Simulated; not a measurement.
# GaP (oS8 Cmcm): the structure under pressure, part 3 of 3

Aim: for GaP (oS8 Cmcm), follow the structure under pressure.

DFT PBEsol, scalar-relativistic, plane waves, PAW. The steps go on from the part before.

## (4) Cell and atoms relaxed at 49.6 GPa

It takes the final geometry of step 3.

Contents of input.yaml:

```yaml
crystal:
  lattice:
    - [2.3159001172, -2.4346137414, 0.0]
    - [2.3159001172, 2.4346137414, 0.0]
    - [0.0, 0.0, 4.3913454476]
  atoms:
    - { symbol: Ga, position: [0.3577265612, 0.6422734388, 0.25] }
    - { symbol: Ga, position: [0.6422734388, 0.3577265612, 0.75] }
    - { symbol: P, position: [0.8562019696, 0.1437980304, 0.25] }
    - { symbol: P, position: [0.1437980304, 0.8562019696, 0.75] }
scf:
  occupations: { method: gaussian, width: 0.1 }
output:
  forces: true
  stress: true
  eigenvalues: true
hamiltonian:
  xc: pbesol
basis:
  ecutwfc: 500
kpoints:
  mp_grid: { grid: [14, 14, 12] }
relax:
  f_tol: 0.005
  max_steps: 60
  cell: { stress_tol: 0.05, p_target: 49.6 }
```

Launch:

```bash
dft run input.yaml --threads 4 --pin off --max-ram 10240MiB --backend cpu --events-out ev --progress --plain --runs-dir out
```

Log:

```text
Warning: RAYON_NUM_THREADS=4 ignored (pool sized by the plan → 4); use --threads N
Engine: dft, x86_64-unknown-linux-gnu
Pseudopotentials: kind: paw
Pseudopotential: Ga, paw, valence charge 13, recommended cutoff 420 eV (normal), Ga.paw
Pseudopotential: P, paw, valence charge 5, recommended cutoff 420 eV (normal), P.paw
Functional definition: PBEsol
  exchange = pbesol_x
  correlation = pbesol_c
Crystal: 4 atoms, lattice volume = 49.520 Å³
Basis set: ecut = 500 eV, 1233 PW (Γ), exchange–correlation on 50×50×72 points (8 copies of the dense FFT grid, shifted against one another)
Bands: 22, of which v1, the nominal top of the filled ones, is band 18 counted from 1 (17 counted from 0)
Symmetry: 8 space group operations
Space group: Cmcm (ITA 63), of the structure as read, at distance tolerance 3.7e-5 Å
k-points: 399 of 2352
Non-local potential: Ga, projectors of the file, l = 0: 2, l = 1: 2, l = 2: 3, l = 3: 1
Non-local potential: P, projectors of the file, l = 0: 2, l = 1: 2, l = 2: 2
PAW form: soft (Blöchl's): semilocal exchange-correlation on the pseudo side does not see the compensation charge
PAW frozen core: Ga, regenerated for the run's functional, and the local potential with it (the file was generated under x = pbe(κ = 0.804, μ = 0.2195149727645171), c = pbe(β = 0.06672455060314922))
PAW frozen core: P, regenerated for the run's functional, and the local potential with it (the file was generated under x = pbe(κ = 0.804, μ = 0.2195149727645171), c = pbe(β = 0.06672455060314922))
PAW one-centre angular grid: Ga, 590 points (default); XC on 64 Gauss nodes
PAW one-centre angular grid: P, 110 points (default); XC on 64 Gauss nodes
Initial density: superposition of atomic densities (neutral atoms: chi_scale 0, normalization atom), corrected by the library's trained network
Initial wavefunctions: pseudopotential atomic-orbital guess
Functional: x = pbesol(κ = 0.804, μ = 0.12345679012345678), c = pbesol(β = 0.046)
SCF iter   1: F=—  HF=-8964.964335 eV  |F-HF|=—  |Δ(HF+E_count)|=         —  Δρ=6.53e-3  dr2=1.92e-2  ethr=1.77e-3  ⟨swp⟩=5.4  Hψ=40034  notcnv=0
preconditioner: auto → Kerker (q_TF=auto, 2.587 Å⁻¹)  [metal: Δε(μ)=0.004 eV  Ē_g=14.654 eV  σ=0.100 eV  W_gap=0.02  n_scr=16 (ndim 8)  ℏωp=31.7 eV  f_vac=0.000  D(μ)=1.22/eV (n_scr^D=6)]
SCF iter   2: F=—  HF=-8964.958956 eV  |F-HF|=—  |Δ(HF+E_count)|=   5.38e-3  Δρ=3.30e-3  dr2=6.79e-3  ethr=5.35e-5  ⟨swp⟩=2.2  Hψ=18651  notcnv=0
SCF iter   3: F=—  HF=-8964.957082 eV  |F-HF|=—  |Δ(HF+E_count)|=   1.87e-3  Δρ=1.33e-3  dr2=6.27e-4  ethr=1.89e-5  ⟨swp⟩=2.9  Hψ=15910  notcnv=0
SCF iter   4: F=—  HF=-8964.956574 eV  |F-HF|=—  |Δ(HF+E_count)|=   5.08e-4  Δρ=3.35e-4  dr2=3.03e-5  ethr=1.74e-6  ⟨swp⟩=2.0  Hψ=15824  notcnv=0
SCF iter   5: F=—  HF=-8964.956570 eV  |F-HF|=—  |Δ(HF+E_count)|=   3.59e-6  Δρ=5.43e-5  dr2=1.15e-6  ethr=8.42e-8  ⟨swp⟩=2.7  Hψ=16364  notcnv=0  defer=1
SCF iter   6: F=-8964.956570 eV  HF=-8964.956570 eV  |F-HF|=3.64e-8  |Δ(HF+E_count)|=   3.54e-7  Δρ=1.31e-5  dr2=8.28e-8  ethr=2.78e-10  ⟨swp⟩=3.5  Hψ=39966  notcnv=0
SCF 1 converged in 6 iterations: F = -8964.956570 eV  dr2 = 8.28e-8
relax step   1: F+E_penalty+E_count = -8964.95656988 eV  Δ(F+E_penalty+E_count) = +0.000e0 eV  max|allowed force component| = 9.297e-4 eV/Å  Δτ_max = 0.0000 Å  P = +42.690 GPa  Ω = 49.520 Å³  (6 SCF iters, dr2 threshold 1.00e-7 eV, accepted)
Crystal: 4 atoms, lattice volume = 48.289 Å³
Basis set: ecut = 500 eV, 1203 PW (Γ), exchange–correlation on 50×50×72 points (8 copies of the dense FFT grid, shifted against one another)
Initial density: handed on by an earlier stage of this run
Initial wavefunctions: those handed on with the density
iter 1 solved again at ethr=2.45e-6 eV; its pass at ethr=3.10e-3 eV (dr2=8.82e-4 eV) is discarded
SCF iter   1: F=—  HF=-8964.603724 eV  |F-HF|=—  |Δ(HF+E_count)|=         —  Δρ=1.62e-3  dr2=9.07e-4  ethr=2.45e-6  ⟨swp⟩=1.5  Hψ=48854  notcnv=0
preconditioner: auto → Kerker (q_TF=auto, 2.598 Å⁻¹)  [metal: Δε(μ)=0.003 eV  Ē_g=14.769 eV  σ=0.100 eV  W_gap=0.02  n_scr=14 (ndim 8)  ℏωp=32.1 eV  f_vac=0.000  D(μ)=1.24/eV (n_scr^D=6)]
SCF iter   2: F=—  HF=-8964.603543 eV  |F-HF|=—  |Δ(HF+E_count)|=   1.81e-4  Δρ=8.87e-4  dr2=2.69e-4  ethr=2.45e-6  ⟨swp⟩=1.2  Hψ=9672  notcnv=0
SCF iter   3: F=—  HF=-8964.603474 eV  |F-HF|=—  |Δ(HF+E_count)|=   6.97e-5  Δρ=2.20e-4  dr2=1.68e-5  ethr=7.47e-7  ⟨swp⟩=2.1  Hψ=15576  notcnv=0
SCF iter   4: F=—  HF=-8964.603458 eV  |F-HF|=—  |Δ(HF+E_count)|=   1.55e-5  Δρ=9.75e-5  dr2=1.64e-6  ethr=4.66e-8  ⟨swp⟩=2.0  Hψ=15972  notcnv=0
SCF iter   5: F=-8964.603460 eV  HF=-8964.603460 eV  |F-HF|=3.80e-8  |Δ(HF+E_count)|=   1.99e-6  Δρ=1.79e-5  dr2=9.10e-8  ethr=1.11e-9  ⟨swp⟩=5.2  Hψ=40508  notcnv=0
SCF 2 converged in 5 iterations: F = -8964.603460 eV  dr2 = 9.10e-8
relax step   2: F+E_penalty+E_count = -8964.60346020 eV  Δ(F+E_penalty+E_count) = +3.531e-1 eV  max|allowed force component| = 6.627e-2 eV/Å  Δτ_max = 0.0047 Å  P = +49.497 GPa  Ω = 48.289 Å³  energy of the carried Pulay correction = +1.599e-4 eV  (5 SCF iters, dr2 threshold 4.00e-7 eV, accepted)
Crystal: 4 atoms, lattice volume = 48.234 Å³
iter 1 solved again at ethr=1.09e-7 eV; its pass at ethr=3.10e-3 eV (dr2=3.92e-5 eV) is discarded
SCF iter   1: F=—  HF=-8964.587278 eV  |F-HF|=—  |Δ(HF+E_count)|=         —  Δρ=3.93e-4  dr2=4.14e-5  ethr=1.09e-7  ⟨swp⟩=2.6  Hψ=47653  notcnv=0
preconditioner: auto → Kerker (q_TF=auto, 2.598 Å⁻¹)  [metal: Δε(μ)=0.004 eV  Ē_g=14.794 eV  σ=0.100 eV  W_gap=0.02  n_scr=14 (ndim 8)  ℏωp=32.1 eV  f_vac=0.000  D(μ)=1.23/eV (n_scr^D=6)]
SCF iter   2: F=—  HF=-8964.587276 eV  |F-HF|=—  |Δ(HF+E_count)|=   1.29e-6  Δρ=2.28e-4  dr2=1.50e-5  ethr=1.09e-7  ⟨swp⟩=1.0  Hψ=8787  notcnv=0
SCF iter   3: F=-8964.587273 eV  HF=-8964.587273 eV  |F-HF|=5.45e-8  |Δ(HF+E_count)|=   3.14e-6  Δρ=2.32e-5  dr2=1.67e-7  ethr=8.16e-10  ⟨swp⟩=4.2  Hψ=41716  notcnv=0
SCF 3 converged in 3 iterations: F = -8964.587273 eV  dr2 = 1.67e-7
relax step   3: F+E_penalty+E_count = -8964.58727313 eV  Δ(F+E_penalty+E_count) = +1.619e-2 eV  max|allowed force component| = 6.280e-2 eV/Å  Δτ_max = 0.0043 Å  P = +49.706 GPa  Ω = 48.234 Å³  energy of the carried Pulay correction = +1.670e-4 eV  (3 SCF iters, dr2 threshold 2.94e-7 eV, accepted)
Crystal: 4 atoms, lattice volume = 48.027 Å³
iter 1 solved again at ethr=7.31e-6 eV; its pass at ethr=3.10e-3 eV (dr2=2.63e-3 eV) is discarded
SCF iter   1: F=—  HF=-8964.526332 eV  |F-HF|=—  |Δ(HF+E_count)|=         —  Δρ=3.05e-3  dr2=2.72e-3  ethr=7.31e-6  ⟨swp⟩=1.9  Hψ=50225  notcnv=0
preconditioner: auto → Kerker (q_TF=auto, 2.600 Å⁻¹)  [metal: Δε(μ)=0.006 eV  Ē_g=14.809 eV  σ=0.100 eV  W_gap=0.03  n_scr=16 (ndim 8)  ℏωp=32.1 eV  f_vac=0.000  D(μ)=1.12/eV (n_scr^D=6)]
SCF iter   2: F=—  HF=-8964.525912 eV  |F-HF|=—  |Δ(HF+E_count)|=   4.20e-4  Δρ=1.79e-3  dr2=9.98e-4  ethr=7.31e-6  ⟨swp⟩=1.0  Hψ=8778  notcnv=0
SCF iter   3: F=—  HF=-8964.525684 eV  |F-HF|=—  |Δ(HF+E_count)|=   2.28e-4  Δρ=2.12e-4  dr2=1.19e-5  ethr=2.77e-6  ⟨swp⟩=2.2  Hψ=11953  notcnv=0
SCF iter   4: F=—  HF=-8964.525687 eV  |F-HF|=—  |Δ(HF+E_count)|=   3.08e-6  Δρ=1.06e-4  dr2=3.26e-6  ethr=3.29e-8  ⟨swp⟩=2.0  Hψ=15978  notcnv=0
SCF iter   5: F=-8964.525682 eV  HF=-8964.525682 eV  |F-HF|=4.67e-8  |Δ(HF+E_count)|=   4.63e-6  Δρ=2.45e-5  dr2=1.72e-7  ethr=8.65e-10  ⟨swp⟩=3.5  Hψ=44428  notcnv=0
SCF 4 converged in 5 iterations: F = -8964.525682 eV  dr2 = 1.72e-7
relax step   4: F+E_penalty+E_count = -8964.52568204 eV  Δ(F+E_penalty+E_count) = +6.159e-2 eV  max|allowed force component| = 3.104e-2 eV/Å  Δτ_max = 0.0348 Å  P = +50.110 GPa  Ω = 48.027 Å³  energy of the carried Pulay correction = +1.934e-4 eV  (5 SCF iters, dr2 threshold 3.11e-7 eV, accepted)
Crystal: 4 atoms, lattice volume = 48.122 Å³
Basis set: ecut = 500 eV, 1211 PW (Γ), exchange–correlation on 50×50×72 points (8 copies of the dense FFT grid, shifted against one another)
iter 1 solved again at ethr=8.94e-8 eV; its pass at ethr=3.10e-3 eV (dr2=3.22e-5 eV) is discarded
SCF iter   1: F=—  HF=-8964.555419 eV  |F-HF|=—  |Δ(HF+E_count)|=         —  Δρ=4.04e-4  dr2=3.67e-5  ethr=8.94e-8  ⟨swp⟩=2.1  Hψ=47340  notcnv=0
preconditioner: auto → Kerker (q_TF=auto, 2.599 Å⁻¹)  [metal: Δε(μ)=0.011 eV  Ē_g=14.794 eV  σ=0.100 eV  W_gap=0.06  n_scr=16 (ndim 8)  ℏωp=32.1 eV  f_vac=0.000  D(μ)=1.13/eV (n_scr^D=6)]
SCF iter   2: F=—  HF=-8964.555417 eV  |F-HF|=—  |Δ(HF+E_count)|=   2.09e-6  Δρ=2.24e-4  dr2=1.25e-5  ethr=8.94e-8  ⟨swp⟩=1.0  Hψ=8778  notcnv=0
SCF iter   3: F=—  HF=-8964.555415 eV  |F-HF|=—  |Δ(HF+E_count)|=   2.69e-6  Δρ=2.86e-5  dr2=2.60e-7  ethr=1.11e-9  ⟨swp⟩=3.9  Hψ=45058  notcnv=0
SCF iter   4: F=-8964.555414 eV  HF=-8964.555414 eV  |F-HF|=2.69e-8  |Δ(HF+E_count)|=   2.89e-7  Δρ=1.85e-5  dr2=7.09e-8  ethr=7.22e-10  ⟨swp⟩=5.2  Hψ=40233  notcnv=0
SCF 5 converged in 4 iterations: F = -8964.555414 eV  dr2 = 7.09e-8
relax step   5: F+E_penalty+E_count = -8964.55541438 eV  Δ(F+E_penalty+E_count) = -2.973e-2 eV  max|allowed force component| = 3.246e-3 eV/Å  Δτ_max = 0.0035 Å  P = +49.561 GPa  Ω = 48.122 Å³  energy of the carried Pulay correction = +1.807e-4 eV  (4 SCF iters, dr2 threshold 4.00e-7 eV, accepted)
Crystal: 4 atoms, lattice volume = 48.123 Å³
iter 1 solved again at ethr=1.51e-8 eV; its pass at ethr=3.10e-3 eV (dr2=5.45e-6 eV) is discarded
SCF iter   1: F=—  HF=-8964.555806 eV  |F-HF|=—  |Δ(HF+E_count)|=         —  Δρ=1.32e-4  dr2=7.39e-6  ethr=1.51e-8  ⟨swp⟩=2.5  Hψ=47130  notcnv=0
preconditioner: auto → Kerker (q_TF=auto, 2.599 Å⁻¹)  [metal: Δε(μ)=0.008 eV  Ē_g=14.792 eV  σ=0.100 eV  W_gap=0.05  n_scr=16 (ndim 8)  ℏωp=32.1 eV  f_vac=0.000  D(μ)=1.14/eV (n_scr^D=6)]
SCF iter   2: F=—  HF=-8964.555808 eV  |F-HF|=—  |Δ(HF+E_count)|=   2.27e-6  Δρ=7.87e-5  dr2=2.73e-6  ethr=1.51e-8  ⟨swp⟩=1.8  Hψ=11812  notcnv=0
SCF iter   3: F=—  HF=-8964.555808 eV  |F-HF|=—  |Δ(HF+E_count)|=   6.94e-7  Δρ=2.43e-5  dr2=1.90e-7  ethr=1.11e-9  ⟨swp⟩=3.1  Hψ=38613  notcnv=0
SCF iter   4: F=-8964.555807 eV  HF=-8964.555807 eV  |F-HF|=1.71e-9  |Δ(HF+E_count)|=   2.18e-7  Δρ=7.15e-6  dr2=1.44e-8  ethr=5.29e-10  ⟨swp⟩=5.0  Hψ=40089  notcnv=0
SCF 6 converged in 4 iterations: F = -8964.555807 eV  dr2 = 1.44e-8
relax step   6: F+E_penalty+E_count = -8964.55580748 eV  Δ(F+E_penalty+E_count) = -3.931e-4 eV  max|allowed force component| = 1.458e-3 eV/Å  Δτ_max = 0.0009 Å  P = +49.590 GPa  Ω = 48.123 Å³  energy of the carried Pulay correction = +1.808e-4 eV  (4 SCF iters, dr2 threshold 4.00e-7 eV, accepted)
Basis set: ecut = 500 eV, 1211 PW (Γ), exchange–correlation on 50×50×64 points (8 copies of the dense FFT grid, shifted against one another)
Initial wavefunctions: pseudopotential atomic-orbital guess (no wavefunctions were taken with the density)
iter 1 solved again at ethr=2.55e-8 eV; its pass at ethr=3.10e-3 eV (dr2=9.16e-6 eV) is discarded
SCF iter   1: F=—  HF=-8964.555643 eV  |F-HF|=—  |Δ(HF+E_count)|=         —  Δρ=2.40e-5  dr2=8.08e-8  ethr=2.55e-8  ⟨swp⟩=3.0  Hψ=66748  notcnv=0
SCF iter   2: F=—  HF=-8964.555644 eV  |F-HF|=—  |Δ(HF+E_count)|=   1.44e-6  Δρ=1.83e-5  dr2=6.43e-8  ethr=2.25e-10  ⟨swp⟩=2.0  Hψ=13815  notcnv=0
SCF iter   3: F=—  HF=-8964.555644 eV  |F-HF|=—  |Δ(HF+E_count)|=  4.38e-10  Δρ=3.04e-6  dr2=1.83e-9  ethr=1.79e-10  ⟨swp⟩=2.1  Hψ=13771  notcnv=0
SCF iter   4: F=—  HF=-8964.555644 eV  |F-HF|=—  |Δ(HF+E_count)|=   7.40e-9  Δρ=1.08e-6  dr2=4.22e-10  ethr=5.09e-12  ⟨swp⟩=2.0  Hψ=15977  notcnv=0
SCF iter   5: F=-8964.555644 eV  HF=-8964.555644 eV  |F-HF|=7.28e-12  |Δ(HF+E_count)|=  6.42e-10  Δρ=2.29e-7  dr2=2.00e-11  ethr=1.00e-12  ⟨swp⟩=3.1  Hψ=40539  notcnv=0
SCF 7 converged in 5 iterations: F = -8964.555644 eV  dr2 = 2.00e-11
relax step   7: F+E_penalty+E_count = -8964.55564407 eV  Δ(F+E_penalty+E_count) = +1.634e-4 eV  max|allowed force component| = 1.459e-3 eV/Å  Δτ_max = 0.0000 Å  P = +49.587 GPa  Ω = 48.123 Å³  stress off target by 3.38e-2 GPa  SCF on the basis re-selected at this cell (its energy is not comparable with the rows above)  (5 SCF iters)
basis re-selected at this cell: Δ(F+E_penalty+E_count) = +1.634e-4 eV, ΔP = -0.004 GPa vs the last step (what re-selecting the basis moved, of the pressure what is left beyond the Pulay correction that the steps carried, after the strain that the cell walked since its last selection, with what the two solves' SCF thresholds leave and, on support functions, any second-order correction that the steps lacked; it is no measure of the basis error at this ecutwfc). The dense FFT grid was sized anew with the basis: this SCF ran on 25×25×32 points, the steps before it on 25×25×36, so part of this shift can come from that change (see relax.cell in the input reference). This SCF's stress stands 3.38e-2 GPa from its target on what of the cell is left free (relax.cell.stress_tol is 5.00e-2 GPa) and its largest allowed force component is 1.46e-3 eV/Å (relax.f_tol is 5.00e-3 eV/Å): within both
SCF converged after 5 iterations
Free energy (F): -8964.555644 eV
Harris-Foulkes:  -8964.555644 eV  (|F-HF|=7.28e-12)
Internal energy: -8964.549932 eV  (E = F + TS)
E sigma→0 (E₀):  -8964.552788 eV
Entropy (-TS):   -0.005712 eV (-1.428 meV/atom)
Fermi energy:    15.687461 eV
--- Per-component energies (eV) ---
  E_band       = 140.284450
  E_kinetic    = 396.611434
  E_local      = -3458.793760  (includes V_loc(G=0)·N_el)
  E_nonlocal   = 920.404542
  E_hartree    = 1683.453472
  E_xc         = -272.042127
  E_vxc        = -254.425418  (∫ρ·V_xc dr)
  E_paw        = -5003.379153  (= ΣΔE_a)
  E_vpaw       = -830.419330  (= ΣTr[D̂ρ^β])
  E_aug_tail   = -0.000084  (compensation charges beyond the density's cutoff)
  E_ewald      = -3232.622405
  E_core_change = 1.818148  (= ΣΔE_core)
  E_smearing   = -0.005712  (= −TS)
  E_closure    = 0.000000  (closes the sum)
  Σ components = -8964.555644   (vs F -8964.555644, Δ=0.00e0)
--- Forces (eV/Å), atoms counted from 1 ---
  atom   1  Ga     0.00000000     0.00028246    -0.00000000
  atom   2  Ga     0.00000000    -0.00028246     0.00000000
  atom   3  P      0.00000000    -0.00145872     0.00000000
  atom   4  P     -0.00000000     0.00145872    -0.00000000
  max |Σ_I F_I| component: 0.00e0 eV/Å
--- Stress (GPa, compression-positive) ---
       49.608199      -0.000000       0.000000
       -0.000000      49.586139      -0.000000
        0.000000      -0.000000      49.566204
  P = ⅓ Tr σ = 49.5868 GPa (495.868 kbar)
--- Band table (eV; the first three rows and the last of 399) ---
  k-point 0: bands = ["-1.5490", "-0.3860", "-0.1190", "-0.0891", "-0.0217", "0.0277", "0.0473", "0.1090", "0.1413", "0.1976", "0.2303", "6.0391", "6.8845", "10.8588", "11.0675", "11.8736", "12.3706", "17.1264", "18.5200", "18.5373", "18.8805", "19.9773"]
  k-point 1: bands = ["-1.4980", "-0.3979", "-0.1001", "-0.0935", "-0.0267", "0.0127", "0.0499", "0.1247", "0.1312", "0.2019", "0.2418", "5.1981", "7.7824", "10.8965", "11.1443", "11.9001", "12.3849", "16.6479", "17.5753", "19.0071", "19.7328", "19.9072"]
  k-point 2: bands = ["-1.3478", "-0.4237", "-0.1022", "-0.0558", "-0.0394", "-0.0151", "0.0590", "0.1127", "0.1547", "0.2129", "0.2632", "4.1214", "8.9924", "11.0062", "11.4080", "11.9761", "12.4233", "15.8476", "16.5766", "19.2075", "19.7347", "19.7444"]
  k-point 398: bands = ["-0.4869", "-0.4869", "-0.1846", "-0.1846", "0.0650", "0.0650", "0.2331", "0.2331", "0.2607", "0.2607", "5.4237", "5.4237", "7.0311", "7.0311", "8.5808", "8.5808", "8.7911", "8.7911", "19.1095", "19.1095", "22.4854", "22.4854"]
--- Relaxed structure (6 steps of the walk, 6 accepted, 1 SCFs on fresh bases) ---
  F+E_penalty+E_count = -8964.55564407 eV   max|allowed force component| = 1.459e-3 eV/Å   (the final SCF, on the basis selected at the relaxed cell)
  cell:  # Å, volume = 48.1234 Å³
    - [2.294531767674524, -2.4247895340653445, 2.5958139468776442e-18]
    - [2.294531767674524, 2.4247895340653445, -2.5958139468775764e-18]
    - [6.448672014163418e-32, -4.682104419521855e-18, 4.32472020721192]
  atoms:
    - { symbol: Ga, position: [0.36349232712805146, 0.6365076728719484, 0.24999999999999997] }
    - { symbol: Ga, position: [0.6365076728719484, 0.36349232712805146, 0.75] }
    - { symbol: P, position: [0.8648150731736719, 0.13518492682632793, 0.24999999999999997] }
    - { symbol: P, position: [0.13518492682632793, 0.8648150731736719, 0.75] }
```

Wall time 71 s (4 threads of Intel Xeon at 2.70GHz, shared host); peak memory 0.8 GiB.

Step by step:

```
step  E - E(step 1) (eV/cell)  largest force component (eV/Å)  pressure (GPa)  volume (Å³)
   1                   0.0000                          0.0009           42.69        49.52
   2                   0.3531                          0.0663           49.50        48.29
   3                   0.3693                          0.0628           49.71        48.23
   4                   0.4309                          0.0310           50.11        48.03
   5                   0.4012                          0.0032           49.56        48.12
   6                   0.4008                          0.0015           49.59        48.12
   7                   0.4009                          0.0015           49.59        48.12
```

Step 1 is the start. Step 7 repeats the geometry before it on a plane-wave basis chosen anew for that cell, so its energy need not be comparable with the rows above.

Lengths and angles in the start's conventional setting:

«Before» is this run's own start.

|  | before | after | change |
| --- | --- | --- | --- |
| a (Å) | 4.632 | 4.589 | -0.9 % |
| b (Å) | 4.869 | 4.850 | -0.4 % |
| c (Å) | 4.391 | 4.325 | -1.5 % |
| volume (Å³/atom) | 12.38 | 12.03 | -2.8 % |
| shortest distance (Å) | 2.316 | 2.295 | -0.9 % |
| space group (0.01 Å) | Cmcm | Cmcm | same |

The run keeps the 8 symmetry operations of the start, so it could not have lowered the symmetry.

## (5) Summary of results

What follows sums up all 3 parts.

```
step  volume (Å³/atom)  pressure (GPa)  energy above the lowest (meV/atom)  gap on the mesh (eV)     time
   2             13.15            30.7                                 0.0                  0.00  1.7 min
   3             12.38            42.7                               175.0                  0.00  1.7 min
   4             12.03            49.6                               275.2                  0.00     71 s
```

What this shows: From 30.7 to 49.6 GPa the volume falls by 8.5 %; both ends are metals on the mesh. The space group stays Cmcm, which the runs' symmetry holds.
